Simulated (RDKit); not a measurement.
**C3H6Si (SMILES C=C1C[SiH2]1): levels of theory compared**

Wanted: a comparison of 3 runs (MMFF94, UFF, extended Hückel) of C3H6Si. The job is set up through a Python script.

Program for the calculation: RDKit 2026.09.1.

2 further runs of the same task are left out: 2 set aside as unsound or not needed.

## Step 1: The system as given

C3H6Si: 10 atoms, total charge 0, spin state singlet. As SMILES, `C=C1C[SiH2]1`. The shape is that of a GFN2-xTB optimisation.

Bond lengths: C1–C2 1.314 Å, C2–C3 1.505 Å, C2–Si4 1.856 Å, C3–Si4 1.900 Å, C1–H5 1.082 Å, C1–H6 1.079 Å, C3–H7 1.083 Å, C3–H8 1.083 Å, Si4–H9 1.453 Å, Si4–H10 1.453 Å. Some angles: C1–C2–C3 137.2°, C1–C2–Si4 154.9°, C3–C2–Si4 67.9°, C2–C3–Si4 64.9°, C2–Si4–C3 47.2°, C2–C1–H5 122.0°, C2–C1–H6 122.1°, C2–C3–H7 115.9°, C2–C3–H8 115.8°, Si4–C3–H7 121.0°.

## Step 2: A single-point energy at MMFF94 (run 1)

Contents of mol.sdf:

```

     RDKit          3D

 10 10  0  0  0  0  0  0  0  0999 V2000
   -1.6039    0.3527   -0.6430 C   0  0  0  0  0  0  0  0  0  0  0  0
   -0.4231    0.1241   -0.1148 C   0  0  0  0  0  0  0  0  0  0  0  0
    0.8031   -0.6798   -0.4556 C   0  0  0  0  0  0  0  0  0  0  0  0
    0.9134    0.3137    1.1597 Si  0  0  0  0  0  4  0  0  0  0  0  0
   -1.9121   -0.1007   -1.5763 H   0  0  0  0  0  0  0  0  0  0  0  0
   -2.3272    1.0013   -0.1728 H   0  0  0  0  0  0  0  0  0  0  0  0
    1.3425   -0.3672   -1.3416 H   0  0  0  0  0  0  0  0  0  0  0  0
    0.6815   -1.7561   -0.4376 H   0  0  0  0  0  0  0  0  0  0  0  0
    0.8081   -0.4112    2.4143 H   0  0  0  0  0  0  0  0  0  0  0  0
    1.7178    1.5231    1.1676 H   0  0  0  0  0  0  0  0  0  0  0  0
  2  1  2  0
  3  2  1  0
  4  3  1  0
  4  2  1  0
  5  1  1  0
  6  1  1  0
  7  3  1  0
  8  3  1  0
  9  4  1  0
 10  4  1  0
M  END
$$$$
```

Contents of run.py:

```python
# MMFF94 energy with RDKit
import json
import numpy as np
from rdkit import Chem
from rdkit.Chem import AllChem

mol = Chem.MolFromMolFile("mol.sdf", removeHs=False)
symbols = [a.GetSymbol() for a in mol.GetAtoms()]
start = mol.GetConformer().GetPositions().copy()

props = AllChem.MMFFGetMoleculeProperties(mol, mmffVariant="MMFF94")
ff = AllChem.MMFFGetMoleculeForceField(mol, props)
e = ff.CalcEnergy()
g = np.array(ff.CalcGrad()).reshape(-1, 3)
print(f"MMFF94 energy {e:.5f} kcal/mol, gradient norm {np.linalg.norm(g):.4f} kcal/mol/angstrom")
print("atom  type  charge   gradient")
for i, a in enumerate(symbols):
    print(f"{a:<2}{i + 1:<3} {props.GetMMFFAtomType(i):4d} {props.GetMMFFPartialCharge(i):8.4f}  " + " ".join(f"{c:9.4f}" for c in g[i]))
names = ["Bond", "Angle", "StretchBend", "Oop", "Torsion", "VdW", "Ele"]
terms = []
for name in names:
    for other in names:
        getattr(props, f"SetMMFF{other}Term")(other == name)
    terms.append(AllChem.MMFFGetMoleculeForceField(mol, props).CalcEnergy())
    print(f"{name:<12} {terms[-1]:11.5f} kcal/mol")
json.dump(dict(symbols=symbols, start=start.tolist(), energy=e, gradient=g.tolist(), charges_other=[props.GetMMFFPartialCharge(i) for i in range(len(symbols))], atom_types=[str(props.GetMMFFAtomType(i)) for i in range(len(symbols))], energy_term_names=names, energy_terms=terms), open("results.json", "w"))
```

On the command line:

```console
$ python run.py
```

Standard output:

```text
MMFF94 energy 24.10191 kcal/mol, gradient norm 138.6358 kcal/mol/angstrom
atom  type  charge   gradient
C 1      2  -0.3000     4.4114   -5.3702   -7.2290
C 2      2  -0.2690   -96.8865   31.0497  -19.9164
C 3     22  -0.3490    39.7487  -25.4624  -10.7068
Si4     19   0.8180    51.5696    9.8192   51.8042
H 5      5   0.1500    -2.0768    2.5076    2.0295
H 6      5   0.1500     1.0463   -3.3976   -3.8592
H 7      5   0.1000    -1.2781   -9.5655   -3.2986
H 8      5   0.1000     3.2858    0.2700   -9.4007
H 9      5  -0.2000     4.9528   10.2993   -6.3083
H 10     5  -0.2000    -4.7732  -10.1500    6.8853
Bond             2.33392 kcal/mol
Angle           15.88988 kcal/mol
StretchBend      2.59450 kcal/mol
Oop              0.00032 kcal/mol
Torsion          1.17274 kcal/mol
VdW              0.16176 kcal/mol
Ele              1.94879 kcal/mol
```

Wall time 0.2 s (1 thread of Intel Xeon Platinum 8488C (Sapphire Rapids), shared host).

## Step 3: The energy at UFF (run 2)

Contents of mol.xyz:

```xyz
10

C     -1.603920     0.352680    -0.642960
C     -0.423130     0.124110    -0.114810
C      0.803080    -0.679750    -0.455570
Si     0.913430     0.313720     1.159690
H     -1.912070    -0.100720    -1.576260
H     -2.327240     1.001330    -0.172840
H      1.342460    -0.367160    -1.341570
H      0.681510    -1.756110    -0.437620
H      0.808060    -0.411220     2.414320
H      1.717820     1.523140     1.167630
```

Contents of run.py:

```python
# UFF energy with RDKit
import json
import numpy as np
from rdkit import Chem
from rdkit.Chem import AllChem
from rdkit.Chem import rdDetermineBonds

mol = Chem.MolFromXYZFile("mol.xyz")
rdDetermineBonds.DetermineBonds(mol, charge=0)
print("perceived SMILES:", Chem.MolToSmiles(Chem.RemoveHs(mol)))
symbols = [a.GetSymbol() for a in mol.GetAtoms()]
start = mol.GetConformer().GetPositions().copy()

ff = AllChem.UFFGetMoleculeForceField(mol)
e = ff.CalcEnergy()
g = np.array(ff.CalcGrad()).reshape(-1, 3)
print(f"UFF energy {e:.5f} kcal/mol, gradient norm {np.linalg.norm(g):.4f} kcal/mol/angstrom")
json.dump(dict(symbols=symbols, start=start.tolist(), energy=e, gradient=g.tolist()), open("results.json", "w"))
```

On the command line:

```console
$ python run.py
```

Standard output:

```text
perceived SMILES: C=C1C[SiH2]1
UFF energy 152.86022 kcal/mol, gradient norm 359.6883 kcal/mol/angstrom
```

Wall time 0.2 s (1 thread of Intel Xeon Platinum 8488C (Sapphire Rapids), shared host).

## Step 4: The charge distribution at extended Hückel (run 3)

mol.xyz is that of step 3.

Contents of ff.py:

```python
import json
import numpy as np
from rdkit import Chem
from rdkit.Chem import AllChem
from rdkit.Chem import rdDetermineBonds
from rdkit.Chem import rdEHTTools

m = Chem.MolFromXYZFile("mol.xyz")
symbols = [a.GetSymbol() for a in m.GetAtoms()]
start = m.GetConformer().GetPositions().copy()

ok, res = rdEHTTools.RunMol(m, keepOverlapAndHamiltonianMatrices=True)
if not ok:
    raise RuntimeError("the extended Hueckel run failed")
eps = np.array(res.GetOrbitalEnergies())
nel = res.numElectrons
homo = (nel + 1) // 2 - 1
print(f"{res.numOrbitals} orbitals, {nel} valence electrons, sum of one-electron energies {res.totalEnergy:.4f} eV")
for i in range(max(0, homo - 5), min(len(eps), homo + 4)):
    print(f"{i + 1:4d} {eps[i]:10.4f} eV", "(HOMO)" if i == homo else "(LUMO)" if i == homo + 1 else "")
q = np.array(res.GetAtomicCharges())
print("Mulliken charges:", " ".join(f"{a}{i + 1}={c:+.3f}" for i, (a, c) in enumerate(zip(symbols, q))))
op = res.GetReducedOverlapPopulationMatrix()
pairs = [(k, i, op[i * (i + 1) // 2 + k]) for i in range(len(symbols)) for k in range(i) if abs(op[i * (i + 1) // 2 + k]) > 0.1]
print("reduced overlap populations above 0.1")
for k, i, p in pairs:
    print(f"  {symbols[k]}{k + 1}-{symbols[i]}{i + 1} {p:7.3f}")
json.dump(dict(symbols=symbols, start=start.tolist(), energy=res.totalEnergy * 23.060548, homo=eps[homo], lumo=eps[homo + 1] if homo + 1 < len(eps) else None, orbital_energies=eps.round(4).tolist(), charges_mulliken=q.tolist(), bond_orders=[[k + 1, i + 1, round(p, 4)] for k, i, p in pairs], nel=nel), open("results.json", "w"))
```

On the command line:

```console
$ python ff.py
```

Standard output:

```text
22 orbitals, 22 valence electrons, sum of one-electron energies -379.3520 eV
   6   -15.8759 eV
   7   -14.9408 eV
   8   -14.7338 eV
   9   -13.0404 eV
  10   -12.9012 eV
  11   -11.8311 eV (HOMO)
  12    -7.9504 eV (LUMO)
  13    -3.9993 eV
  14     5.5322 eV
Mulliken charges: C1=-0.156 C2=-0.230 C3=-0.381 Si4=+0.977 H5=+0.035 H6=+0.037 H7=+0.040 H8=+0.040 H9=-0.181 H10=-0.181
reduced overlap populations above 0.1
  C1-C2   1.330
  C2-C3   0.730
  C2-Si4   0.614
  C3-Si4   0.524
  C1-H5   0.786
  C1-H6   0.794
  C3-H7   0.790
  C3-H8   0.790
  Si4-H9   0.752
  Si4-H10   0.752
```

It took 0.2 s on 1 thread of Intel Xeon Platinum 8488C (Sapphire Rapids), shared host.

Atomic charges (e):

| atom | Mulliken |
| --- | --- |
| C1 | -0.156 |
| C2 | -0.230 |
| C3 | -0.381 |
| Si4 | +0.977 |
| H5 | +0.035 |
| H6 | +0.037 |
| H7 | +0.040 |
| H8 | +0.040 |
| H9 | -0.181 |
| H10 | -0.181 |

## Step 5: All runs side by side

| run | level | task | energy (Eh) | largest force (eV/Å) | wall time |
| --- | --- | --- | --- | --- | --- |
| 1 | MMFF94 | energy | 0.038409 | 4.496 | 0.2 s |
| 2 | UFF | energy | 0.243598 | 10.182 | 0.2 s |
| 3 | extended Hückel | properties | -13.940928 | – | 0.2 s |

## Step 6: Results

| quantity | value |
| --- | --- |
| run 3: sum of orbital energies | -13.94093 Eh |
| run 3: HOMO energy | -11.83 eV |
| run 3: LUMO energy | -7.95 eV |
| run 3: HOMO–LUMO gap | 3.88 eV |

What this shows: Force-field and semi-empirical energies have zeros of their own, so their totals don't compare. All runs together took 0.6 s, the longest 0.2 s.
